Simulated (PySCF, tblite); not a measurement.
# C6H4FGaS: geometry, infrared bands and NMR shifts

Aim: predict the infrared bands and NMR shifts of C6H4FGaS (`C#Cc1s[c]([GaH2])cc1F`).

The runs use tblite 0.8.0 and PySCF 2.14.0, with density-fitted response routines of our own; the level of theory stands in each step. All values are computed, except where a source is named. Atoms are numbered from 0 throughout.

### Step 1. The starting structure

13 atoms, charge 0, multiplicity 1; geometry from: force field or distance geometry start.

Bonds of the start (Å): C0–C1 1.21, C1–C2 1.48, C2–S3 1.78, S3–C4 1.85, C4–Ga5 2.08, C4–C6 1.35, C6–C7 1.34, C7–F8 1.39, C7–C2 1.36, C0–H9 1.07, Ga5–H10 1.66, Ga5–H11 1.53, C6–H12 1.12.

### Step 2. Geometry optimisation with GFN2-xTB

The job: settings as JSON, then the geometry in Å.

```
{"job": {"kind": "relax", "xc": "GFN2-xTB", "basis": "xTB"}, "charge": 0, "multiplicity": 1}
C     -3.861700     0.842300    -0.465200
C     -2.689500     0.568000    -0.361400
C     -1.256700     0.241200    -0.232000
S      0.009100     0.809400    -1.349500
C      1.281800    -0.094900    -0.355200
Ga     3.334800    -0.205900    -0.698600
C      0.632800    -0.696200     0.659500
C     -0.689500    -0.520800     0.737100
F     -1.467800    -1.096100     1.734600
H     -4.897400     1.094100    -0.553100
H      4.345300    -0.718500     0.517700
H      4.065200     1.088100    -1.068300
H      1.189100    -1.310200     1.416700
```

Command:

```
$ OMP_NUM_THREADS=1 python probes_run.py task.json out
```

One launch serves the whole session: the jobs run in the order shown.

What it wrote:

```text
step      E/eV     max force
  0    -650.31261    4.280
  1    -650.63453    2.232
  2    -650.72534    2.888
  3    -650.84032    1.269
  4    -650.91140    0.977
  5    -651.06388    0.941
  6    -651.11778    0.732
  7    -651.16747    0.514
  8    -651.18367    0.338
  9    -651.19476    0.311
 10    -651.20168    0.286
 11    -651.21148    0.277
 12    -651.21858    0.235
 13    -651.22257    0.156
 14    -651.22495    0.138
 15    -651.22767    0.165
 16    -651.23036    0.178
 17    -651.23256    0.137
 18    -651.23400    0.096
 19    -651.23494    0.084
 20    -651.23559    0.064
 21    -651.23614    0.067
 22    -651.23675    0.068
 23    -651.23755    0.096
 24    -651.23862    0.111
 25    -651.24003    0.110
 26    -651.24187    0.123
 27    -651.24401    0.137
 28    -651.24606    0.126
 29    -651.24765    0.102
 30    -651.24886    0.093
 31    -651.25008    0.105
 32    -651.25139    0.116
 33    -651.25238    0.080
 34    -651.25295    0.062
 35    -651.25330    0.054
 36    -651.25365    0.076
 37    -651.25414    0.088
 38    -651.25461    0.068
 39    -651.25495    0.048
 40    -651.25521    0.048
 41    -651.25548    0.047
 42    -651.25579    0.046
 43    -651.25608    0.052
 44    -651.25633    0.059
 45    -651.25662    0.059
 46    -651.25707    0.080
 47    -651.25773    0.088
 48    -651.25844    0.067
 49    -651.25900    0.058
 50    -651.25938    0.069
 51    -651.25969    0.067
 52    -651.26006    0.056
 53    -651.26045    0.053
 54    -651.26079    0.049
 55    -651.26103    0.041
 56    -651.26117    0.027
 57    -651.26124    0.022
 58    -651.26129    0.017
 59    -651.26134    0.017
 60    -651.26138    0.018
 61    -651.26143    0.020
 62    -651.26149    0.025
 63    -651.26156    0.024
 64    -651.26163    0.022
 65    -651.26170    0.023
 66    -651.26176    0.027
 67    -651.26184    0.030
 68    -651.26195    0.034
 69    -651.26209    0.030
 70    -651.26221    0.024
 71    -651.26228    0.022
 72    -651.26234    0.019
 73    -651.26241    0.024
 74    -651.26253    0.031
 75    -651.26272    0.032
 76    -651.26293    0.045
 77    -651.26313    0.046
 78    -651.26330    0.034
 79    -651.26344    0.027
 80    -651.26351    0.020
 81    -651.26355    0.018
 82    -651.26359    0.019
 83    -651.26365    0.021
 84    -651.26374    0.024
 85    -651.26383    0.024
 86    -651.26391    0.025
 87    -651.26397    0.029
 88    -651.26407    0.032
 89    -651.26425    0.038
 90    -651.26456    0.048
 91    -651.26485    0.038
 92    -651.26501    0.022
 93    -651.26505    0.018
 94    -651.26507    0.012
 95    -651.26510    0.012
 96    -651.26515    0.011
 97    -651.26517    0.012
 98    -651.26518    0.006
```

Relaxation path: (not every step is listed)

| step | energy from step 0 (eV) | largest force (eV/Å) |
| --- | --- | --- |
| 0 | 0.0000 | 4.2804 |
| 1 | -0.3219 | 2.2322 |
| 2 | -0.4127 | 2.8875 |
| 3 | -0.5277 | 1.2689 |
| 4 | -0.5988 | 0.9768 |
| 5 | -0.7513 | 0.9408 |
| 6 | -0.8052 | 0.7320 |
| 7 | -0.8549 | 0.5136 |
| 8 | -0.8711 | 0.3382 |
| 16 | -0.9178 | 0.1781 |
| 24 | -0.9260 | 0.1105 |
| 32 | -0.9388 | 0.1156 |
| 40 | -0.9426 | 0.0484 |
| 48 | -0.9458 | 0.0670 |
| 56 | -0.9486 | 0.0269 |
| 64 | -0.9490 | 0.0216 |
| 72 | -0.9497 | 0.0190 |
| 80 | -0.9509 | 0.0198 |
| 88 | -0.9515 | 0.0321 |
| 93 | -0.9524 | 0.0181 |
| 94 | -0.9525 | 0.0123 |
| 95 | -0.9525 | 0.0115 |
| 96 | -0.9525 | 0.0112 |
| 97 | -0.9526 | 0.0121 |
| 98 | -0.9526 | 0.0064 |

Close pairs (by a distance rule), those that changed most:

| bond | before (Å) | after (Å) | change (Å) |
| --- | --- | --- | --- |
| S3–C4 | 1.851 | 1.740 | -0.111 |
| C4–Ga5 | 2.084 | 1.989 | -0.095 |
| Ga5–H10 | 1.662 | 1.568 | -0.094 |
| C1–C2 | 1.475 | 1.397 | -0.078 |
| C6–C7 | 1.336 | 1.405 | +0.069 |
| C7–F8 | 1.390 | 1.342 | -0.048 |
| C2–S3 | 1.782 | 1.737 | -0.045 |
| C6–H12 | 1.122 | 1.079 | -0.043 |

The end geometry stands in the next job.

### Step 3. Vibrational analysis with GFN2-xTB

The job: settings as JSON, then the geometry in Å.

```
{"job": {"kind": "ir", "xc": "GFN2-xTB", "basis": "xTB"}, "charge": 0, "multiplicity": 1}
C     -3.645811     0.927721    -0.641372
C     -2.514775     0.599369    -0.400913
C     -1.200286     0.218895    -0.119860
S      0.156964     0.843063    -1.005802
C      1.288984    -0.083919    -0.064361
Ga     3.215174     0.123064    -0.517194
C      0.633476    -0.831043     0.880747
C     -0.760348    -0.657429     0.843988
F     -1.591313    -1.296211     1.681821
H     -4.636203     1.206985    -0.842227
H      4.323764    -0.631809     0.294746
H      3.595253     1.067102    -1.707357
H      1.130730    -1.485304     1.580056
```

What it wrote:

```text
mode    cm-1     km/mol
  1      38.2      0.46
  2      54.7      0.01
  3     112.6      0.02
  4     113.7      1.24
  5     138.7      1.53
  6     233.4     19.28
  7     245.3      1.92
  8     317.5      1.74
  9     359.2      2.04
 10     381.5     90.77
 11     419.8      8.84
 12     420.8    152.68
 13     457.4     42.91
 14     491.3     19.28
 15     567.0      7.42
 16     629.2     13.27
 17     643.1     12.34
 18     652.7     23.93
 19     671.7    426.47
 20     699.4      8.22
 21     806.7     11.92
 22     862.7     46.81
 23     974.0     76.18
 24    1115.3      7.65
 25    1166.3      9.81
 26    1369.0    131.76
 27    1419.4      5.00
 28    1541.9     64.86
 29    1618.2    270.54
 30    1667.7    663.19
 31    2242.1      0.88
 32    3086.3      4.09
 33    3402.8     18.02
```

The strongest bands and the atoms that carry them (share of the mass-weighted mode):

| cm⁻¹ | km/mol | atoms |
| --- | --- | --- |
| 382 | 90.8 | H10 37 %, H11 34 %, C1 15 % |
| 421 | 152.7 | H11 39 %, H10 37 % |
| 672 | 426.5 | H11 45 %, H10 44 % |
| 974 | 76.2 | C2 55 %, F8 14 % |
| 1369 | 131.8 | C7 56 %, C6 21 %, C4 15 % |
| 1542 | 64.9 | C7 39 %, C2 36 %, C6 13 % |
| 1618 | 270.5 | H10 57 %, H11 41 % |
| 1668 | 663.2 | H11 58 %, H10 40 % |

### Step 4. Nuclear shieldings: PBE0/pcSseg-1

Settings changed since step 3:

```diff
@@ -1,2 +1,2 @@
-{"job": {"kind": "ir", "xc": "GFN2-xTB", "basis": "xTB"}, "charge": 0, "multiplicity": 1}
+{"job": {"kind": "nmr", "xc": "PBE0", "basis": "pcSseg-1"}, "charge": 0, "multiplicity": 1}
 C     -3.645811     0.927721    -0.641372
```

With the program's defaults for keys left out, this is: GIAO PBE0/pcSseg-1 NMR shielding, non-relativistic, gas phase.

What it wrote:

```text
coarse grid: 60000 points
cycle   1  E = -2652.6976108942  dE =  1.050e+00  |g| = 1.069e+00  |ddm| = 4.199e+00
cycle   2  E = -2652.6254003331  dE =  7.221e-02  |g| = 1.272e+00  |ddm| = 1.565e+00
cycle   3  E = -2652.8081194461  dE = -1.827e-01  |g| = 1.466e-01  |ddm| = 9.666e-01
cycle   4  E = -2652.8095318195  dE = -1.412e-03  |g| = 1.195e-01  |ddm| = 2.028e-01
cycle   5  E = -2652.8128020035  dE = -3.270e-03  |g| = 1.834e-02  |ddm| = 1.045e-01
cycle   6  E = -2652.8128653745  dE = -6.337e-05  |g| = 6.071e-03  |ddm| = 2.107e-02
cycle   7  E = -2652.8128714484  dE = -6.074e-06  |g| = 1.432e-03  |ddm| = 6.690e-03
final grid: 125376 points
cycle   8  E = -2652.8128995368  dE =  1.041e-06  |g| = 2.424e-03  |ddm| = 4.797e-03
cycle   9  E = -2652.8128949946  dE =  4.542e-06  |g| = 4.686e-03  |ddm| = 8.002e-03
cycle  10  E = -2652.8129011111  dE = -6.116e-06  |g| = 4.135e-04  |ddm| = 5.354e-03
cycle  11  E = -2652.8129011470  dE = -3.593e-08  |g| = 9.836e-05  |ddm| = 4.449e-04
cycle  12  E = -2652.8129011494  dE = -2.359e-09  |g| = 1.833e-05  |ddm| = 9.901e-05
cycle  13  E = -2652.8129011495  dE = -7.867e-11  |g| = 4.375e-06  |ddm| = 1.721e-05
converged SCF energy = -2652.8129011495

GIAO shielding tensors (ppm)
atom      isotropic    diamagn.    paramagn.     s11        s22        s33       span
  0 C       86.220     258.573    -172.352     22.252     52.609    183.800    161.547
  1 C      109.915     239.077    -129.163      8.751     18.625    302.367    293.616
  2 C       64.308     269.843    -205.535      4.440     48.394    140.090    135.651
  3 S      223.920    1057.255    -833.335     65.556    241.373    364.831    299.275
  4 C       28.464     262.854    -234.390    -65.896    -11.344    162.633    228.529
  5 Ga    1241.386    2635.230   -1393.844   1039.055   1276.878   1408.225    369.170
  6 C       54.011     254.859    -200.849    -15.755     37.320    140.466    156.221
  7 C       13.614     248.147    -234.533    -53.798     30.838     63.803    117.600
  8 F      300.191     471.518    -171.326    184.248    292.989    423.337    239.089
  9 H       28.135      33.363      -5.227     24.235     24.950     35.221     10.985
 10 H       25.219      26.282      -1.063     20.281     20.325     35.052     14.771
 11 H       25.408      26.415      -1.007     20.154     21.412     34.658     14.504
 12 H       24.200      30.909      -6.709     20.390     24.850     27.361      6.971
```

Run time: 49 s. Hardware: 1 thread of Arm Neoverse V2, shared host; peak memory 0.89 GiB.

Shifts follow as δ = σ(reference) − σ, with reference shieldings (ppm) from runs at the same level and on the same kind of geometry: 1H TMS 31.72, 13C TMS 186.9, 19F CFCl3 170.9, 33S CS2 504. The references are single molecules in the gas phase, so shifts against H2O, NH3, PH3, H3PO4 or CFCl3 are not on the usual liquid scales and can be off by tens of ppm. Atoms listed in one row are averaged.

| atoms | environment | σ (ppm) | δ (ppm) |
| --- | --- | --- | --- |
| C7 | aromatic carbon bearing fluorine | 13.6 | 173.3 |
| C4 | substituted aromatic carbon next to the ring sulfur | 28.5 | 158.5 |
| C6 | aromatic CH | 54.0 | 132.9 |
| C2 | substituted aromatic carbon next to the ring sulfur | 64.3 | 122.6 |
| C0 | terminal alkyne carbon | 86.2 | 100.7 |
| C1 | alkyne carbon | 109.9 | 77.0 |
| H12 | hydrogen on an aromatic CH | 24.20 | 7.52 |
| H10, H11 | hydrogen on a Ga bonded to C | 25.31 | 6.40 |
| H9 | hydrogen on a terminal alkyne carbon | 28.14 | 3.58 |
| S3 | aromatic ring sulfur | 224 | 280 |
| Ga5 | Ga bonded to C, 2 H | 1241 | – |
| F8 | aryl fluorine | 300.2 | -129.2 |

Charges from the same density, by scheme (e):

| atoms | Mulliken | IAO | Hirshfeld | ESP fit |
| --- | --- | --- | --- | --- |
| C0 | -0.33 | -0.21 | -0.09 | -0.46 |
| C1 | 0.58 | -0.03 | -0.06 | 0.17 |
| C2 | -0.71 | -0.21 | -0.04 | -0.17 |
| S3 | 0.38 | 0.38 | 0.12 | 0.07 |
| C4 | -0.67 | -0.42 | -0.16 | -0.32 |
| Ga5 | 0.64 | 0.52 | 0.41 | 0.75 |
| C6 | -0.04 | -0.19 | -0.08 | -0.23 |
| C7 | 0.42 | 0.28 | 0.08 | 0.32 |
| F8 | -0.26 | -0.25 | -0.07 | -0.17 |

Mayer bond orders: C0–C1 2.27, C1–C2 0.94, C2–S3 1.16, S3–C4 1.14, C4–Ga5 0.70, C4–C6 1.51, C6–C7 1.33, C7–F8 1.00, C7–C2 1.44.

Ring of atoms C2, S3, C4, C6, C7: NICS(0) -13.6, NICS(1) -11.0, NICS(1)zz -23.5 ppm (means of both faces).

Orbitals, density, ELF and potential are computed afterwards from the orbital file.

Frontier orbitals at PBE0/pcSseg-1, with the share of their density that lies nearest to each atom:

| orbital | energy (eV) | lies on |
| --- | --- | --- |
| HOMO | -6.86 | C0, C2, C4 about 21 % each; C7 14 %; C1 9 % |
| LUMO | -2.31 | Ga5 36 %; C2, C4 about 9 % each; S3 9 % |

ELF in a plane through or near 13 of the atoms.

Ten even steps from ' ' (0.00) to '@' (1.00):
```
                                                        
                                                        
                                                        
                    ::**::    ====::                    
                  ::@@@@%%    ##%%**--                  
                  ++@@@@@@..  ##**%%**                  
        ..****..  ..%%@@%%++==**##%%++                  
      ::@@@@@@**    ..**####**++--      ::..            
      **@@@@@@%%....::##--**++--##  ..==++--..          
      %%@@@@@@==..++##..##....##::##**####++--..        
      **@@@@%%::==--@@++++--------@@--**##**####::      
      ..==++::****..##**%%::--%%++##::##====@@@@%%      
          ::::::==..--::++%%++**::==**%%--%%@@@@@@      
          ++%%@@##==  ..**::--**  ..++******%%@@==      
        ..@@@@@@@@##    ##@@@@##    ::====::::::        
          @@@@@@@@%%    ==####==      ..                
          **@@@@@@++    ..----..                        
            ..==--                                      
                                                        
                                                        
```
The map spans 14.7 Å across and 9.7 Å up, centred on the molecule. Atoms in the plane (x, y in Å): C0 (3.7, -0.8), C1 (2.6, -0.5), C2 (1.2, -0.1), S3 (-0.1, -1.3), C4 (-1.3, -0.1), Ga5 (-3.2, -0.7), C6 (-0.7, 1.2), C7 (0.7, 1.1), F8 (1.4, 2.2), H9 (4.7, -1.1), H10 (-4.4, 0.3), H11 (-3.4, -2.3), H12 (-1.3, 2.1).

On the surface of density 0.002 e/bohr³ the electrostatic potential runs from -0.75 V near F8 to 2.71 V near Ga5.

### Step 5. Results

| quantity | value |
| --- | --- |
| strongest single infrared mode (GFN2-xTB) | 1668 cm⁻¹, 663 km/mol |
| zero-point energy (GFN2-xTB) | 41.3 kcal/mol |
| 13C shifts against TMS (PBE0/pcSseg-1) | 173.3, 158.5, 132.9, 122.6, 100.7, 77.0 ppm |
| 1H shifts against TMS (PBE0/pcSseg-1, means over atoms taken as alike) | 7.52, 6.40, 3.58 ppm |
| 33S shifts against CS2 (PBE0/pcSseg-1) | 280 ppm |
| 19F shifts against CFCl3 (PBE0/pcSseg-1) | -129.2 ppm |
| shieldings of Ga (PBE0/pcSseg-1) | Ga5 1241.4 ppm |
| surface potential, least and greatest | -0.75 V and 2.71 V |

What this shows: The optimisation took 98 steps and gained 0.953 eV; among the close pairs (by a distance rule), S3–C4 changed most, from 1.851 to 1.740 Å. All 33 modes are real, so the xTB geometry is a minimum. The strongest single mode, at 1668 cm⁻¹, moves mainly H11 and H10. Unscaled tight-binding wavenumbers are off by several per cent, some by more. Its intensities can rank the bands wrongly. At PBE0/pcSseg-1: The widest tensor belongs to Ga5: span 369 ppm, with a paramagnetic part of -1394 ppm. NICS(1)zz of -24 ppm above the planar ring from C2 marks a diatropic (aromatic) ring current. At PBE0/pcSseg-1, counted by nearest atom on the grid, the HOMO lies on C0, C2, C4 about 21 % each; C7 14 %, the LUMO on Ga5 36 %; C2, C4 about 9 % each. Spin-orbit coupling is left out, which matters for shieldings and couplings at and beside the heavy atoms.
